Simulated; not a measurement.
**CH5InO2 (SMILES [CH3][In]([OH])[OH]): wB97M-V/def2-SVP (core potential)**

What is the energy change on altering one bond length of CH5InO2 at wB97M-V/def2-SVP (core potential)? 

The results are computed with an electronic-structure code.

57 further runs of the same task are left out: 1 that didn't finish, 56 set aside as unsound or not needed. Runs told in other sessions of the task aren't counted.

## (1) The molecule

CH5InO2: 9 atoms, total charge 0, spin state singlet. As SMILES, `[CH3][In]([OH])[OH]`. The shape is that of a PBE0-D4/def2-TZVP optimisation. This is one conformer, not always the lowest.

Bond lengths: C1–In2 2.127 Å, In2–O3 1.981 Å, In2–O4 1.993 Å, C1–H5 1.090 Å, C1–H6 1.090 Å, C1–H7 1.089 Å, O3–H8 0.961 Å, O4–H9 0.959 Å. Some angles: C1–In2–O3 124.7°, C1–In2–O4 129.1°, O3–In2–O4 106.2°, In2–C1–H5 109.8°, In2–C1–H6 109.5°, In2–C1–H7 109.4°, In2–O3–H8 111.0°, In2–O4–H9 114.4°, H5–C1–H6 109.0°, H5–C1–H7 109.7°.

## (2) The energy at wB97M-V/def2-SVP (core potential)

run.yaml reads:

```yaml
crystal:
  periodic: [false, false, false]
  atoms:
    - symbol: C
      position_ang: [-0.086600, 0.920200, -1.366200]
    - symbol: In
      position_ang: [0.122900, -0.336100, 0.337800]
    - symbol: O
      position_ang: [1.440800, -1.806000, 0.500900]
    - symbol: O
      position_ang: [-0.898600, -0.312900, 2.048600]
    - symbol: H
      position_ang: [-1.126400, 0.929200, -1.692800]
    - symbol: H
      position_ang: [0.212100, 1.936300, -1.107700]
    - symbol: H
      position_ang: [0.547500, 0.548900, -2.169800]
    - symbol: H
      position_ang: [1.365500, -2.243400, 1.353100]
    - symbol: H
      position_ang: [-1.577100, 0.363700, 2.096100]
basis:
  gaussian:
    orbitals: def2-SVP
hamiltonian:
  xc: {name: wB97M-V}
accuracy: high
output: {orbitals: {seedname: orbitals}}
```

Command:

```
$ dft run run.yaml --threads 1 --pin off --max-ram 3480MiB --events-out events.jsonl --progress --plain --runs-dir runs
```

What it wrote:

```text
Warning: RAYON_NUM_THREADS=1 ignored (pool sized by the plan → 1); use --threads N
Functional definition: wB97M-V
  name "wB97M-V"
  parameter omega = 0.3/bohr
  parameter cx = 0.15
  parameter cx01 = 1.007
  parameter cx10 = 0.259
  parameter css00 = 0.443
  parameter css04 = -1.437
  parameter css10 = -4.535
  parameter css20 = -3.390
  parameter css43 = 4.278
  parameter cos00 = 1.000
  parameter cos10 = 1.358
  parameter cos20 = 2.924
  parameter cos21 = -8.812
  parameter cos60 = -1.390
  parameter cos61 = 9.142
  parameter b = 6.0
  parameter c = 0.01
  gx(w, u) = 1 - cx + cx01*u + cx10*w
  gss(w, u) = css00 + css04*u^4 + css10*w + css20*w^2 + css43*w^4*u^3
  gos(w, u) = cos00 + cos10*w + (cos20 + cos21*u)*w^2 + (cos60 + cos61*u)*w^6
  exchange = spin_sum(e_x_unif_sr(omega)*gx(b97_w, b97_u_x)) + cx*exact_x_sr(omega) + exact_x_lr(omega)
  correlation = spin_sum(e_c_pw_mod_same_spin*gss(b97_w, b97_u_same))
      + integral(e_c_pw_mod_opposite_spin*gos(b97_w_opposite, b97_u_opposite)) + vv10(b, c)
2222 factors; integrals over basis functions are off by at most 2.0e-8 eV
413 factors; integrals over basis functions are off by at most 2.5e-9 eV
mean field evaluation 1: about -10369.6646 eV, gradient 7.0e1 eV
mean field evaluation 2: about -10365.9206 eV, gradient 8.6e1 eV
mean field evaluation 4: about -10379.1586 eV, gradient 2.3e0 eV
mean field evaluation 8: about -10379.2666 eV, gradient 1.1e-1 eV
mean field evaluation 16: about -10379.2666 eV, gradient 4.1e-5 eV
mean field -10379.26660328 eV, -381.4310123511 hartree, gradient 8.8e-8 eV, S^2 0.000000; 0 other end points of the search recorded, 0 dependent functions left out
reference -10379.26660960 eV, -381.4310125833 hartree; 24, 24 occupied and 69, 69 virtual orbitals, 2222 factors
Total energy: -10379.26660960 eV, -381.4310125833 hartree
```

Wall time 77 s (1 thread of Arm Neoverse V2, shared host); peak memory 0.67 GiB.

## (3) The distorted shape

in.yaml reads:

```yaml
crystal:
  periodic: [false, false, false]
  atoms:
    - {symbol: C, position_ang: [-0.325551, 0.107351, -1.572992]}
    - {symbol: In, position_ang: [-0.116051, -1.148949, 0.131008]}
    - {symbol: O, position_ang: [1.201849, -2.618849, 0.294108]}
    - {symbol: O, position_ang: [-1.137551, -1.125749, 1.841808]}
    - {symbol: H, position_ang: [-1.365351, 0.116351, -1.899592]}
    - {symbol: H, position_ang: [0.212100, 1.936300, -1.107700]}
    - {symbol: H, position_ang: [0.308549, -0.263949, -2.376592]}
    - {symbol: H, position_ang: [1.126549, -3.056249, 1.146308]}
    - {symbol: H, position_ang: [-1.816051, -0.449149, 1.889308]}
basis:
  gaussian:
    orbitals: def2-SVP
accuracy: high
magnetization:
  spin_polarized: false
  initial_magnetization: 0
output: {orbitals: {seedname: orbitals}}
hamiltonian:
  xc: {name: wB97M-V}
```

Command:

```
$ dft run in.yaml --threads 1 --pin off --max-ram 3480MiB --events-out events.jsonl --progress --plain --runs-dir runs
```

What it wrote:

```text
Warning: RAYON_NUM_THREADS=1 ignored (pool sized by the plan → 1); use --threads N
Functional definition: wB97M-V
  name "wB97M-V"
  parameter omega = 0.3/bohr
  parameter cx = 0.15
  parameter cx01 = 1.007
  parameter cx10 = 0.259
  parameter css00 = 0.443
  parameter css04 = -1.437
  parameter css10 = -4.535
  parameter css20 = -3.390
  parameter css43 = 4.278
  parameter cos00 = 1.000
  parameter cos10 = 1.358
  parameter cos20 = 2.924
  parameter cos21 = -8.812
  parameter cos60 = -1.390
  parameter cos61 = 9.142
  parameter b = 6.0
  parameter c = 0.01
  gx(w, u) = 1 - cx + cx01*u + cx10*w
  gss(w, u) = css00 + css04*u^4 + css10*w + css20*w^2 + css43*w^4*u^3
  gos(w, u) = cos00 + cos10*w + (cos20 + cos21*u)*w^2 + (cos60 + cos61*u)*w^6
  exchange = spin_sum(e_x_unif_sr(omega)*gx(b97_w, b97_u_x)) + cx*exact_x_sr(omega) + exact_x_lr(omega)
  correlation = spin_sum(e_c_pw_mod_same_spin*gss(b97_w, b97_u_same))
      + integral(e_c_pw_mod_opposite_spin*gos(b97_w_opposite, b97_u_opposite)) + vv10(b, c)
2220 factors; integrals over basis functions are off by at most 7.7e-9 eV
421 factors; integrals over basis functions are off by at most 2.5e-9 eV
mean field evaluation 1: about -10365.6573 eV, gradient 7.0e1 eV
mean field evaluation 2: about -10361.1932 eV, gradient 8.8e1 eV
mean field evaluation 4: about -10375.6001 eV, gradient 3.8e0 eV
mean field evaluation 8: about -10375.7273 eV, gradient 1.5e-1 eV
mean field evaluation 16: about -10375.7274 eV, gradient 1.1e-4 eV
mean field -10375.72743662 eV, -381.3009503752 hartree, gradient 3.9e-8 eV, S^2 0.000000; 0 other end points of the search recorded, 0 dependent functions left out
reference -10375.72744304 eV, -381.3009506111 hartree; 24, 24 occupied and 69, 69 virtual orbitals, 2220 factors
Total energy: -10375.72744304 eV, -381.3009506111 hartree
```

Wall time 89 s (1 thread of Arm Neoverse V2, shared host); peak memory 0.67 GiB.

## (4) Summary of results

Level: wB97M-V/def2-SVP (core potential).

| quantity | value |
| --- | --- |
| first shape: total energy | -381.43101 Eh |
| first shape: HOMO energy | -10.15 eV |
| first shape: LUMO energy | 1.19 eV |
| first shape: HOMO–LUMO gap | 11.34 eV |
| distorted shape: total energy | -381.30095 Eh |
| distorted shape: HOMO energy | -10.20 eV |
| distorted shape: LUMO energy | -0.45 eV |
| distorted shape: HOMO–LUMO gap | 9.75 eV |
| energy change with the C1–H6 bond stretched from 1.090 to 1.962 Å | 3.539 eV |

What this shows: With the C1–H6 bond stretched from 1.090 to 1.962 Å the energy rises by 3.54 eV (341 kJ/mol). The first shape isn't relaxed at this level, so the change isn't measured from a minimum. A restricted reference can't describe the breaking bond well at this length.
